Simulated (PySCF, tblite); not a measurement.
# C2H8N2O2Si2: geometry, infrared bands and NMR shifts

Wanted: the infrared bands and NMR shifts of C2H8N2O2Si2 (`COC(=O)[SiH]1N[SiH2]N1`), by calculation.

Programs: tblite 0.8.0 and PySCF 2.14.0, with density-fitted response routines of our own. Each step states its level of theory. These are calculated values for one molecule in the gas phase, unless marked as measured. Atoms count from 0, in the outputs and in this text.

### Step 1. Starting geometry

16 atoms, charge 0, multiplicity 1; geometry from: force field or distance geometry start.

Bonds of the start (Å): C0–O1 1.43, O1–C2 1.36, C2–O3 1.27, C2–Si4 1.85, Si4–N5 1.78, N5–Si6 1.80, Si6–N7 1.78, N7–Si4 1.80, C0–H8 1.11, C0–H9 1.11, C0–H10 1.12, Si4–H11 1.46, N5–H12 1.05, Si6–H13 1.45, Si6–H14 1.46, N7–H15 1.06.

### Step 2. Geometry optimisation with GFN2-xTB

Job settings and geometry (Å):

```
{"job": {"kind": "relax", "xc": "GFN2-xTB", "basis": "xTB"}, "charge": 0, "multiplicity": 1}
C      2.843700     0.669900     0.347900
O      1.520900     0.248400     0.692000
C      0.884700    -0.597800    -0.158200
O      1.351700    -1.009500    -1.261100
Si    -0.817400    -1.163800     0.279000
N     -1.847400     0.016400     1.119700
Si    -2.141000     0.748200    -0.499600
N     -1.861500    -0.887700    -1.155900
H      3.527700     0.737100     1.213500
H      2.784100     1.621400    -0.220100
H      3.320700    -0.049600    -0.365900
H     -0.919800    -2.510100     0.823900
H     -1.357600     0.654000     1.794100
H     -3.466600     1.307100    -0.667400
H     -1.112100     1.729600    -0.838500
H     -2.717700    -1.504700    -1.114900
```

Launch:

```sh
$ OMP_NUM_THREADS=1 python probes_run.py task.json out
```

One launch serves the whole session: the jobs run in the order shown.

The log of the run:

```text
step      E/eV     max force
  0    -702.26169    3.911
  1    -702.49908    4.288
  2    -702.65170    0.892
  3    -702.71131    0.682
  4    -702.80193    0.780
  5    -702.84705    0.720
  6    -702.90165    0.529
  7    -702.92958    0.440
  8    -702.96346    0.452
  9    -702.99369    0.398
 10    -703.02429    0.431
 11    -703.04945    0.399
 12    -703.07224    0.405
 13    -703.09448    0.360
 14    -703.11623    0.547
 15    -703.13736    0.488
 16    -703.14139    1.208
 17    -703.17119    0.349
 18    -703.19353    0.364
 19    -703.23636    0.685
 20    -703.25766    0.416
 21    -703.28111    0.401
 22    -703.30148    0.367
 23    -703.31363    0.273
 24    -703.32426    0.232
 25    -703.33057    0.181
 26    -703.33437    0.197
 27    -703.34041    0.191
 28    -703.34655    0.219
 29    -703.35198    0.163
 30    -703.35562    0.139
 31    -703.35877    0.147
 32    -703.36210    0.148
 33    -703.36538    0.135
 34    -703.36845    0.155
 35    -703.37161    0.168
 36    -703.37510    0.161
 37    -703.37874    0.167
 38    -703.38207    0.140
 39    -703.38502    0.147
 40    -703.38833    0.215
 41    -703.39231    0.258
 42    -703.39660    0.214
 43    -703.40035    0.150
 44    -703.40353    0.146
 45    -703.40649    0.141
 46    -703.40968    0.146
 47    -703.41269    0.223
 48    -703.41596    0.211
 49    -703.41982    0.161
 50    -703.42446    0.186
 51    -703.42905    0.300
 52    -703.43582    0.273
 53    -703.44313    0.265
 54    -703.44952    0.204
 55    -703.45320    0.216
 56    -703.45651    0.180
 57    -703.45885    0.162
 58    -703.46171    0.130
 59    -703.46059    0.612
 60    -703.46529    0.101
 61    -703.46647    0.172
 62    -703.46853    0.107
 63    -703.46977    0.117
 64    -703.47088    0.090
 65    -703.47187    0.079
 66    -703.47256    0.085
 67    -703.47315    0.088
 68    -703.47372    0.100
 69    -703.47420    0.064
 70    -703.47462    0.074
 71    -703.47494    0.040
 72    -703.47527    0.037
 73    -703.47554    0.042
 74    -703.47587    0.050
 75    -703.47613    0.055
 76    -703.47636    0.045
 77    -703.47662    0.032
 78    -703.47688    0.041
 79    -703.47709    0.044
 80    -703.47724    0.045
 81    -703.47738    0.034
 82    -703.47756    0.034
 83    -703.47772    0.028
 84    -703.47781    0.016
 85    -703.47785    0.020
 86    -703.47789    0.015
 87    -703.47794    0.019
 88    -703.47800    0.019
 89    -703.47809    0.026
 90    -703.47818    0.032
 91    -703.47831    0.035
 92    -703.47846    0.034
 93    -703.47860    0.033
 94    -703.47869    0.026
 95    -703.47874    0.023
 96    -703.47879    0.024
 97    -703.47886    0.024
 98    -703.47898    0.041
 99    -703.47923    0.070
100    -703.47966    0.095
101    -703.48025    0.102
102    -703.48080    0.067
103    -703.48112    0.075
104    -703.48124    0.060
105    -703.48144    0.047
106    -703.48172    0.091
107    -703.48207    0.128
108    -703.48253    0.152
109    -703.48297    0.104
110    -703.48350    0.084
111    -703.48419    0.057
112    -703.48521    0.061
113    -703.48589    0.051
114    -703.48598    0.164
115    -703.48619    0.149
116    -703.48670    0.072
117    -703.48695    0.055
118    -703.48725    0.075
119    -703.48786    0.084
120    -703.48815    0.102
121    -703.48843    0.074
122    -703.48877    0.091
123    -703.48921    0.081
124    -703.48836    0.330
125    -703.48972    0.060
126    -703.48996    0.066
127    -703.49045    0.115
128    -703.49073    0.047
129    -703.49122    0.052
130    -703.49164    0.036
131    -703.49179    0.054
132    -703.49197    0.043
133    -703.49228    0.041
134    -703.49275    0.067
135    -703.49311    0.083
136    -703.49354    0.130
137    -703.49378    0.055
138    -703.49403    0.158
139    -703.49426    0.069
140    -703.49451    0.038
141    -703.49479    0.044
142    -703.49512    0.060
143    -703.49548    0.056
144    -703.49568    0.146
145    -703.49621    0.051
146    -703.49646    0.050
147    -703.49661    0.084
148    -703.49681    0.036
149    -703.49689    0.025
150    -703.49698    0.019
151    -703.49702    0.018
152    -703.49708    0.017
153    -703.49712    0.019
154    -703.49716    0.028
155    -703.49720    0.020
156    -703.49723    0.017
157    -703.49726    0.020
158    -703.49729    0.019
159    -703.49732    0.017
160    -703.49735    0.015
161    -703.49737    0.010
162    -703.49738    0.010
```

Relaxation path: (not every step is listed)

| step | energy from step 0 (eV) | largest force (eV/Å) |
| --- | --- | --- |
| 0 | 0.0000 | 3.9115 |
| 1 | -0.2374 | 4.2881 |
| 2 | -0.3900 | 0.8921 |
| 3 | -0.4496 | 0.6817 |
| 4 | -0.5402 | 0.7802 |
| 5 | -0.5854 | 0.7199 |
| 6 | -0.6400 | 0.5292 |
| 7 | -0.6679 | 0.4395 |
| 8 | -0.7018 | 0.4516 |
| 22 | -1.0398 | 0.3667 |
| 36 | -1.1134 | 0.1612 |
| 50 | -1.1628 | 0.1862 |
| 64 | -1.2092 | 0.0898 |
| 78 | -1.2152 | 0.0412 |
| 92 | -1.2168 | 0.0341 |
| 106 | -1.2200 | 0.0908 |
| 120 | -1.2265 | 0.1017 |
| 134 | -1.2311 | 0.0667 |
| 148 | -1.2351 | 0.0359 |
| 157 | -1.2356 | 0.0201 |
| 158 | -1.2356 | 0.0191 |
| 159 | -1.2356 | 0.0173 |
| 160 | -1.2357 | 0.0154 |
| 161 | -1.2357 | 0.0105 |
| 162 | -1.2357 | 0.0103 |

Close pairs (by a distance rule), those that changed most:

| bond | before (Å) | after (Å) | change (Å) |
| --- | --- | --- | --- |
| Si4–Si6 | 2.452 | 2.600 | +0.147 |
| C2–Si4 | 1.846 | 1.909 | +0.063 |
| Si4–N7 | 1.796 | 1.737 | -0.059 |
| C2–O3 | 1.266 | 1.208 | -0.059 |
| N5–Si6 | 1.801 | 1.743 | -0.058 |
| N7–H15 | 1.056 | 1.002 | -0.054 |
| N5–H12 | 1.049 | 1.002 | -0.047 |
| Si6–N7 | 1.785 | 1.742 | -0.043 |

The final coordinates are the input of the step that follows.

### Step 3. Infrared spectrum with GFN2-xTB

Job settings and geometry (Å):

```
{"job": {"kind": "ir", "xc": "GFN2-xTB", "basis": "xTB"}, "charge": 0, "multiplicity": 1}
C      2.923272     0.553262    -0.090596
O      1.517347     0.329696    -0.070067
C      1.097919    -0.883613     0.288026
O      1.849367    -1.781271     0.585915
Si    -0.806198    -1.021452     0.264534
N     -1.652498     0.252228     1.087003
Si    -2.526186     0.844386    -0.300325
N     -1.587385    -0.360218    -1.138533
H      3.321771     0.530239     0.925844
H      3.073803     1.533143    -0.536249
H      3.419513    -0.221736    -0.678763
H     -1.191396    -2.383674     0.622909
H     -1.713919     0.491551     2.058349
H     -3.952846     0.539257    -0.260452
H     -2.212126     2.220184    -0.666484
H     -1.568036    -0.633039    -2.102521
```

The log of the run:

```text
mode    cm-1     km/mol
  1      22.3      2.20
  2      30.9      0.48
  3      53.8      1.90
  4      89.0      0.01
  5     132.4     28.50
  6     174.5      2.85
  7     190.7      2.89
  8     236.9     64.98
  9     306.2      1.49
 10     369.0    185.57
 11     409.2      0.20
 12     432.8      0.29
 13     484.4     12.39
 14     486.3      5.84
 15     546.7     27.62
 16     552.6     93.52
 17     613.9     76.65
 18     692.0    176.69
 19     752.7      0.12
 20     775.1    298.17
 21     796.8      3.34
 22     837.6    144.31
 23     863.2    402.45
 24     930.9      3.10
 25     987.1     24.40
 26    1062.3      1.14
 27    1100.4    377.36
 28    1116.1      8.24
 29    1137.8     73.06
 30    1164.4    153.89
 31    1379.7      3.75
 32    1442.6      6.96
 33    1464.4      3.46
 34    1735.0    327.72
 35    2255.2    371.55
 36    2273.9    543.21
 37    2287.2    213.40
 38    2975.2     16.16
 39    2987.1     16.62
 40    3042.4     10.60
 41    3531.2      3.27
 42    3540.7      0.12
```

Which atoms move in the most intense modes:

| cm⁻¹ | km/mol | atoms |
| --- | --- | --- |
| 369 | 185.6 | H12 31 %, H15 27 %, Si4 14 % |
| 775 | 298.2 | H13 39 %, H14 37 % |
| 863 | 402.4 | N7 24 %, N5 24 %, Si4 22 %, Si6 15 % |
| 1100 | 377.4 | H12 28 %, H15 27 %, N5 15 %, N7 15 % |
| 1735 | 327.7 | C2 61 %, O3 38 % |
| 2255 | 371.6 | H13 65 %, H14 27 % |
| 2274 | 543.2 | H11 92 % |
| 2287 | 213.4 | H14 68 %, H13 30 % |

### Step 4. Shielding tensors: PBE0/pcSseg-1

The job, as its differences from that of step 3:

```diff
@@ -1,2 +1,2 @@
-{"job": {"kind": "ir", "xc": "GFN2-xTB", "basis": "xTB"}, "charge": 0, "multiplicity": 1}
+{"job": {"kind": "nmr", "xc": "PBE0", "basis": "pcSseg-1"}, "charge": 0, "multiplicity": 1}
 C      2.923272     0.553262    -0.090596
```

Method: GIAO PBE0/pcSseg-1 NMR shielding, non-relativistic, gas phase.

The log of the run:

```text
coarse grid: 14680 points
cycle   1  E = -919.1075666301  dE =  1.272e+00  |g| = 1.021e+00  |ddm| = 3.761e+00
cycle   2  E = -918.7186069396  dE =  3.890e-01  |g| = 1.743e+00  |ddm| = 1.751e+00
cycle   3  E = -919.2913675855  dE = -5.728e-01  |g| = 3.016e-01  |ddm| = 1.208e+00
cycle   4  E = -919.3070060958  dE = -1.564e-02  |g| = 1.002e-01  |ddm| = 2.432e-01
cycle   5  E = -919.3087569860  dE = -1.751e-03  |g| = 1.726e-02  |ddm| = 6.725e-02
cycle   6  E = -919.3088188981  dE = -6.191e-05  |g| = 5.443e-03  |ddm| = 1.898e-02
cycle   7  E = -919.3088248031  dE = -5.905e-06  |g| = 1.579e-03  |ddm| = 4.920e-03
final grid: 133648 points
cycle   8  E = -919.3697542466  dE = -5.904e-06  |g| = 1.521e-02  |ddm| = 1.975e-02
cycle   9  E = -919.3696894540  dE =  6.479e-05  |g| = 2.411e-02  |ddm| = 2.341e-02
cycle  10  E = -919.3697948037  dE = -1.053e-04  |g| = 2.945e-03  |ddm| = 1.515e-02
cycle  11  E = -919.3697963447  dE = -1.541e-06  |g| = 4.159e-04  |ddm| = 1.767e-03
cycle  12  E = -919.3697963736  dE = -2.895e-08  |g| = 1.395e-04  |ddm| = 3.580e-04
cycle  13  E = -919.3697963780  dE = -4.390e-09  |g| = 2.472e-05  |ddm| = 1.133e-04
cycle  14  E = -919.3697963781  dE = -1.003e-10  |g| = 1.213e-05  |ddm| = 2.544e-05
converged SCF energy = -919.3697963781

GIAO shielding tensors (ppm)
atom      isotropic    diamagn.    paramagn.     s11        s22        s33       span
  0 C      134.898     242.591    -107.693    103.591    123.407    177.696     74.105
  1 O      122.126     403.002    -280.876    -93.904    216.402    243.880    337.784
  2 C       -1.032     257.084    -258.116   -100.352     22.074     75.182    175.534
  3 O     -175.988     402.367    -578.355   -542.057   -299.266    313.360    855.416
  4 Si     375.537     880.020    -504.484    332.221    385.732    408.658     76.436
  5 N      248.026     324.104     -76.077    203.978    254.418    285.683     81.705
  6 Si     361.920     880.633    -518.712    335.920    349.458    400.382     64.463
  7 N      247.700     324.327     -76.626    204.038    253.513    285.550     81.512
  8 H       27.933      28.254      -0.321     23.946     25.681     34.172     10.226
  9 H       27.902      28.820      -0.918     23.986     26.715     33.005      9.019
 10 H       27.447      28.246      -0.799     23.789     25.443     33.108      9.319
 11 H       26.064      28.415      -2.352     22.298     24.233     31.659      9.360
 12 H       31.842      32.723      -0.881     24.803     26.127     44.596     19.793
 13 H       25.816      28.035      -2.219     22.675     23.210     31.562      8.886
 14 H       25.840      30.119      -4.279     22.508     23.468     31.544      9.036
 15 H       31.846      32.870      -1.025     24.854     26.139     44.544     19.689
```

Wall time 28 s (1 thread of Arm Neoverse V1, shared host); peak memory 0.84 GiB.

The references, computed at this level on geometries of the same kind, shield at (ppm): 1H TMS 31.72, 13C TMS 186.9, 29Si TMS 349.2, 15N NH3 267.7, 17O H2O 336.1. Their shielding less the atom's gives the shift. The references are single molecules in the gas phase, so shifts against H2O, NH3, PH3, H3PO4 or CFCl3 are not on the usual liquid scales and can be off by tens of ppm. Atoms listed in one row are averaged.

| atoms | environment | σ (ppm) | δ (ppm) | δ scaled to CDCl3 |
| --- | --- | --- | --- | --- |
| C2 | carbonyl carbon | -1.0 | 188.0 | 181.5 |
| C0 | methyl carbon bonded to O | 134.9 | 52.0 | 48.9 |
| H13 | hydrogen on a silicon bonded to 2 N, in a 4-membered ring | 25.82 | 5.90 | – |
| H14 | hydrogen on a silicon bonded to 2 N, in a 4-membered ring | 25.84 | 5.88 | – |
| H11 | hydrogen on a silicon bonded to C, 2 N, in a 4-membered ring | 26.06 | 5.65 | – |
| H8, H9, H10 | hydrogen on a methyl carbon bonded to O | 27.76 | 3.96 | 3.84 |
| H12, H15 | hydrogen on a nitrogen bonded to 2 Si, in a 4-membered ring | 31.84 | -0.13 | – |
| O3 | ester carbonyl oxygen | -176.0 | 512.1 | – |
| O1 | ester alkoxy oxygen | 122.1 | 214.0 | – |
| Si6 | silicon bonded to 2 N, 2 H, in a 4-membered ring | 361.9 | -12.8 | – |
| Si4 | silicon bonded to C, 2 N, H, in a 4-membered ring | 375.5 | -26.4 | – |
| N5, N7 | nitrogen bonded to 2 Si, H, in a 4-membered ring | 247.9 | 19.9 | – |

The scaled column applies a straight-line fit of computed shieldings to shifts measured in CDCl3 (root-mean-square error 0.16 ppm for H, 1.9 ppm for C).

Charges from the same density, by scheme (e):

| atoms | Mulliken | IAO | Hirshfeld | ESP fit |
| --- | --- | --- | --- | --- |
| C0 | -0.04 | -0.22 | -0.04 | -0.23 |
| O1 | -0.45 | -0.32 | -0.10 | -0.34 |
| C2 | 0.20 | 0.23 | 0.11 | 0.67 |
| O3 | -0.41 | -0.45 | -0.26 | -0.56 |
| Si4 | 1.05 | 1.13 | 0.42 | 0.61 |
| N5, N7 | -0.80 | -0.96 | -0.35 | -0.91 |
| Si6 | 0.86 | 1.04 | 0.42 | 0.88 |

Mayer bond orders: C0–O1 0.86, O1–C2 1.06, C2–O3 1.87, C2–Si4 0.76, Si4–N5 0.95, N5–Si6 0.96, Si6–N7 0.96, N7–Si4 0.95.

Ring of atoms Si4, N5, Si6, N7: NICS(0) -7.6, NICS(1) -1.2, NICS(1)zz -0.4 ppm (means of both faces).

### Step 5. Summary of results

| quantity | value |
| --- | --- |
| strongest single infrared mode (GFN2-xTB) | 2274 cm⁻¹, 543 km/mol |
| zero-point energy (GFN2-xTB) | 66.1 kcal/mol |
| 13C shifts against TMS (PBE0/pcSseg-1) | 188.0, 52.0 ppm |
| 1H shifts against TMS (PBE0/pcSseg-1, means over atoms taken as alike) | 5.90, 5.88, 5.65, 3.96, -0.13 ppm |
| 17O shifts against H2O (PBE0/pcSseg-1) | 512.1, 214.0 ppm |
| 29Si shifts against TMS (PBE0/pcSseg-1) | -12.8, -26.4 ppm |
| 15N shifts against NH3 (PBE0/pcSseg-1, means over atoms taken as alike) | 19.9 ppm |

**Reading.** Over 162 steps the energy fell by 1.236 eV; of the close pairs, Si4–Si6 changed most, 2.452 to 2.600 Å. No mode is imaginary among the 42: a minimum at this level. The strongest single mode, at 2274 cm⁻¹, moves mainly H11. Unscaled tight-binding wavenumbers are off by several per cent, some by more. Its intensities can rank the bands wrongly. At PBE0/pcSseg-1: Shielding is most anisotropic at O3 (span 855 ppm, paramagnetic term -578 ppm).
